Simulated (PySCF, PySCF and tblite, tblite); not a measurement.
# C5H6ClF2+: a path driven as rotation about a bond, and NMR exchange, part 2 of 2

PySCF and tblite. Atoms count from 0. The steps go on from the part before.

### 10 Shieldings, start: PBE0/pcSseg-1

What the job is given:

```
{"job": {"kind": "nmr", "xc": "PBE0", "basis": "pcSseg-1", "scf": {"conv": 0.01, "max_cycle": 60}, "pop": false}, "charge": 1, "multiplicity": 1}
C      2.480235    -0.959550     0.157004
C      1.437632    -0.229610    -0.334449
C      0.401027     0.199050     0.491592
C     -0.757259     0.941788     0.032255
C     -2.044193     0.049082     0.221655
F     -2.178517    -0.273008     1.506965
F     -1.877179    -1.093285    -0.450430
Cl    -3.484748     0.895024    -0.372218
H      3.281000    -1.298488    -0.485114
H      2.546831    -1.224553     1.203760
H      1.407424     0.026389    -1.387130
H      0.421657    -0.084632     1.541745
H     -0.699200     1.239412    -1.015581
H     -0.935387     1.811908     0.675137
```

The log of the run:

```text
final grid: 123232 points
cycle   1  E = -852.9091537822  dE =  1.422e+00  |g| = 8.328e-01  |ddm| = 3.306e+00
cycle   2  E = -852.7058583098  dE =  2.033e-01  |g| = 1.386e+00  |ddm| = 1.479e+00
cycle   3  E = -853.0454041401  dE = -3.395e-01  |g| = 1.072e-01  |ddm| = 8.909e-01
cycle   4  E = -853.0464860702  dE = -1.082e-03  |g| = 8.755e-02  |ddm| = 1.592e-01
converged SCF energy = -853.0464860702

GIAO shielding tensors (ppm)
atom      isotropic    diamagn.    paramagn.     s11        s22        s33       span
  0 C      -37.475     251.282    -288.757   -157.938   -126.597    172.110    330.048
  1 C       34.355     256.500    -222.145    -69.934      8.404    164.596    234.531
  2 C      -60.660     259.219    -319.879   -175.712   -144.293    138.024    313.736
  3 C      110.006     252.973    -142.967     70.925    114.725    144.369     73.444
  4 C       44.047     238.449    -194.402     30.120     41.759     60.260     30.140
  5 F      213.298     473.265    -259.967    146.824    220.336    272.734    125.910
  6 F      197.977     475.710    -277.733    141.624    175.416    276.891    135.267
  7 Cl     435.260    1143.273    -708.014    151.954    187.903    965.922    813.968
  8 H       21.479      26.173      -4.694     15.761     22.493     26.184     10.423
  9 H       22.322      27.975      -5.652     15.666     23.978     27.323     11.658
 10 H       23.758      30.802      -7.044     20.427     23.269     27.580      7.153
 11 H       21.524      31.792     -10.268     14.303     21.777     28.493     14.189
 12 H       26.899      30.090      -3.192     23.518     27.344     29.835      6.317
 13 H       26.330      27.997      -1.667     23.924     25.985     29.081      5.157
```

Wall time 17 s (1 thread of Arm Neoverse V2, shared host); peak memory 0.77 GiB.

This run: HOMO -13.43 eV, LUMO -9.78 eV.

The input is unsound on purpose (SCF threshold far too loose), so these values are not to be used.

### 11 Single-point energy, saddle of leg 1: PBE0/pcSseg-1

What the job is given:

```
{"job": {"kind": "sp", "xc": "PBE0", "basis": "pcSseg-1", "scf": {"conv": 0.01, "max_cycle": 60}, "pop": false}, "charge": 1, "multiplicity": 1}
C      2.064433    -1.243328    -0.333469
C      1.566454    -0.044526    -0.125261
C      0.464063     0.594292     0.472015
C     -0.757854     0.942272    -0.228416
C     -1.859946    -0.087484     0.265272
F     -2.012243     0.017717     1.582087
F     -1.437161    -1.328491     0.015495
Cl    -3.391319     0.219018    -0.571008
H      3.003947    -1.401009    -0.834422
H      1.524964    -2.123819    -0.017737
H      2.136123     0.837139    -0.494660
H      0.532582     0.864092     1.527012
H     -0.688079     0.829504    -1.311365
H     -1.145963     1.924622     0.054457
```

The log of the run:

```text
final grid: 123232 points
cycle   1  E = -852.8267139753  dE =  1.539e+00  |g| = 9.079e-01  |ddm| = 3.331e+00
cycle   2  E = -852.4389590262  dE =  3.878e-01  |g| = 1.653e+00  |ddm| = 1.932e+00
cycle   3  E = -852.9970604697  dE = -5.581e-01  |g| = 1.705e-01  |ddm| = 1.355e+00
cycle   4  E = -853.0024478455  dE = -5.387e-03  |g| = 9.089e-02  |ddm| = 2.576e-01
converged SCF energy = -853.0024478455
```

Wall time 6.3 s (1 thread of Arm Neoverse V2, shared host); peak memory 0.67 GiB.

This run: HOMO -13.63 eV, LUMO -10.25 eV.

The input is unsound on purpose (SCF threshold far too loose), so these values are not to be used.

### 12 Shieldings, end: PBE0/pcSseg-1

What the job is given:

```
{"job": {"kind": "nmr", "xc": "PBE0", "basis": "pcSseg-1", "scf": {"conv": 0.01, "max_cycle": 60}, "pop": false}, "charge": 1, "multiplicity": 1}
C      1.644467    -1.040789    -0.490405
C      1.599298     0.013909     0.374124
C      0.556186     0.939040     0.448000
C     -0.725121     0.827997    -0.236402
C     -1.619546    -0.228818     0.526522
F     -1.721554     0.110368     1.807798
F     -1.006786    -1.419082     0.485867
Cl    -3.225399    -0.339223    -0.216743
H      2.420063    -1.788874    -0.404082
H      0.945221    -1.171356    -1.303965
H      2.413633     0.138454     1.079885
H      0.662883     1.749622     1.163457
H     -0.635109     0.438111    -1.252853
H     -1.275399     1.769543    -0.225973
```

The log of the run:

```text
final grid: 123232 points
cycle   1  E = -852.9016424336  dE =  1.425e+00  |g| = 8.347e-01  |ddm| = 3.319e+00
cycle   2  E = -852.6909740886  dE =  2.107e-01  |g| = 1.400e+00  |ddm| = 1.466e+00
cycle   3  E = -853.0385711463  dE = -3.476e-01  |g| = 1.121e-01  |ddm| = 8.951e-01
cycle   4  E = -853.0397307094  dE = -1.160e-03  |g| = 9.205e-02  |ddm| = 1.615e-01
converged SCF energy = -853.0397307094

GIAO shielding tensors (ppm)
atom      isotropic    diamagn.    paramagn.     s11        s22        s33       span
  0 C      -31.114     254.256    -285.369   -149.912   -130.825    187.395    337.307
  1 C       34.086     256.444    -222.359    -75.236     10.006    167.487    242.723
  2 C      -54.093     257.742    -311.835   -177.938   -131.982    147.641    325.579
  3 C      118.498     255.330    -136.832     72.448    119.414    163.633     91.184
  4 C       48.448     239.132    -190.683     30.278     48.668     66.400     36.122
  5 F      208.856     472.781    -263.925    147.061    192.703    286.803    139.742
  6 F      223.390     476.105    -252.714    148.574    233.253    288.344    139.771
  7 Cl     461.078    1143.999    -682.920    116.902    271.036    995.297    878.395
  8 H       21.836      26.711      -4.875     16.829     23.040     25.639      8.809
  9 H       22.537      30.558      -8.021     14.543     23.809     29.260     14.717
 10 H       23.172      28.295      -5.123     21.308     22.556     25.652      4.344
 11 H       21.531      29.348      -7.817     15.544     21.479     27.570     12.026
 12 H       26.792      30.819      -4.027     23.723     27.158     29.496      5.773
 13 H       25.917      28.586      -2.669     22.160     25.888     29.703      7.543
```

It took 17 s on 1 thread of Arm Neoverse V2, shared host; peak memory 0.79 GiB.

In short: HOMO -13.59 eV, LUMO -9.87 eV.

The input is unsound on purpose (SCF threshold far too loose), so these values are not to be used.

### 13 Second level: PBE0/pcSseg-1 + D3(BJ)

What the job is given:

```
{"job": {"smiles": "C=C[CH+]CC(F)(F)Cl", "charge": 1, "mult": 1, "motion": "rotation", "what": "allyl or dienyl ion", "atoms": [1, 2], "drives": [{"terms": [["t", [0, 1, 2, 3], 0.25], ["t", [0, 1, 2, 11], 0.25], ["t", [10, 1, 2, 3], 0.25], ["t", [10, 1, 2, 11], 0.25]], "by": 180, "n": 12}], "study": "path", "level": {"kind": "nmr", "xc": "PBE0", "basis": "pcSseg-1", "bad": "SCF threshold far too loose", "scf": {"conv": 0.01, "max_cycle": 60}}, "fields": [80, 300, 400], "first": 5, "seed": 734, "kind": "pathvar"}, "charge": 1, "multiplicity": 1}
C      2.480235    -0.959550     0.157004
C      1.437632    -0.229610    -0.334449
C      0.401027     0.199050     0.491592
C     -0.757259     0.941788     0.032255
C     -2.044193     0.049082     0.221655
F     -2.178517    -0.273008     1.506965
F     -1.877179    -1.093285    -0.450430
Cl    -3.484748     0.895024    -0.372218
H      3.281000    -1.298488    -0.485114
H      2.546831    -1.224553     1.203760
H      1.407424     0.026389    -1.387130
H      0.421657    -0.084632     1.541745
H     -0.699200     1.239412    -1.015581
H     -0.935387     1.811908     0.675137
```

The log of the run:

```text
stationary points (kcal/mol above the start)
  n  kind          group   xTB      DFT    lowest mode
  0  minimum      C1       0.00     0.00      28.6
  1  saddle       C1      14.20    27.50    -463.6
  2  minimum      C1       2.27     3.74      40.4

GFN2-xTB energies: T/K, barrier G, reaction G (kcal/mol), k forward, k back (1/s)
 150.00    12.61     2.54   1.31e-06     0.0066
 200.00    12.67     2.57     0.0603       39.2
 250.00    12.72     2.61       39.2   7.45e+03
 298.15    12.79     2.64   2.64e+03   2.26e+05
 350.00    12.85     2.66   6.86e+04   3.16e+06
 400.00    12.92     2.69   7.24e+05   2.13e+07
 500.00    13.07     2.74   2.01e+07   3.16e+08

PBE0/pcSseg-1 + D3(BJ) energies: T/K, barrier G, reaction G (kcal/mol), k forward, k back (1/s)
 150.00    25.92     4.00   5.42e-26   3.68e-20
 200.00    25.97     4.04   1.74e-16    4.5e-12
 250.00    26.03     4.07   9.18e-11   3.31e-07
 298.15    26.09     4.10   4.67e-07   0.000471
 350.00    26.16     4.13   0.000338      0.127
 400.00    26.23     4.15     0.0389       7.23
 500.00    26.38     4.20       30.8   2.11e+03
```

It took 2.1 min on 1 thread of Arm Neoverse V2, shared host; peak memory 0.95 GiB. This counts the runs that the step sums up.

This level is unsound on purpose: SCF threshold far too loose. Its values are not to be used.

Barriers by level (kcal/mol; entropies in cal/(mol K)). Zero-point and thermal terms come from xTB in every row. ΔG‡ leaves symmetry out; the rate counts one path; effective ΔG‡, where given, is the barrier that would give that rate by Eyring's equation alone:

```csv
level,ΔE‡,with zero-point,ΔH‡,ΔS‡,ΔG‡ (298 K),ΔE of reaction,k at 298 K (1/s),effective ΔG‡
GFN2-xTB,14.20,12.51,12.29,-1.7,12.79,2.27,2.6e+03,12.79
PBE0/pcSseg-1 + D3(BJ),27.50,25.81,25.59,-1.7,26.09,3.74,4.7e-07,26.09
```

### 14 Summary of results

This closing draws on all 2 parts.

```
                        quantity                               value
barrier (PBE0/pcSseg-1 + D3(BJ))  ΔE‡ 27.6, ΔG‡(298 K) 26.1 kcal/mol
              barrier (GFN2-xTB)                   ΔE‡ 14.2 kcal/mol
                   rate at 298 K                         4.3e-07 s⁻¹
                 end of the path         3.6 kcal/mol from the start
```

**Reading.** The barrier is 27.6 kcal/mol at the DFT level (xTB: 14.2); with thermal terms and the count of paths the DFT value gives a rate of 4.3e-07 s⁻¹ at 298 K. An error of 1.4 kcal/mol changes that rate tenfold.
